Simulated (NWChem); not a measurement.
C$_{4}$H$_{8}$; SMILES C=CCC

```xyz
12

C      0.0473     1.8646    -0.2758
C      0.1961     0.7215     0.3957
C     -0.5746    -0.5390     0.1539
C      0.3160    -1.7233    -0.2101
H     -0.6897     1.9624    -1.0802
H      0.6519     2.7462    -0.0467
H      0.9524     0.6742     1.1915
H     -1.1448    -0.7882     1.0677
H     -1.3204    -0.3665    -0.6397
H      0.8802    -1.5260    -1.1346
H     -0.2777    -2.6372    -0.3641
H      1.0490    -1.9339     0.5852
```
Atoms are numbered in this order, from 1.

Program: NWChem. Coordinates come from a PBE0/def2-SVP optimisation. Level: PBE0/def2-SVP with SMD (1 M gas to 1 M solution), gas-phase geometry.

```tsv
solvent	dielectric constant	solvation free energy (kcal/mol)	cavity-dispersion-structure term (kcal/mol)	dipole in solution (D)
water	78.4	1.5	3.4	0.57
acetone	20.5	-2.6	-0.7	0.56
acetonitrile	35.7	-2.4	-0.5	0.57
diethyl ether	4.24	-2.8	-1.4	0.52
chloroform	4.71	-3.1	-1.6	0.52
n-hexane	1.88	-2.7	-1.9	0.46
dimethyl sulfoxide	46.8	-1.0	0.9	0.57
```
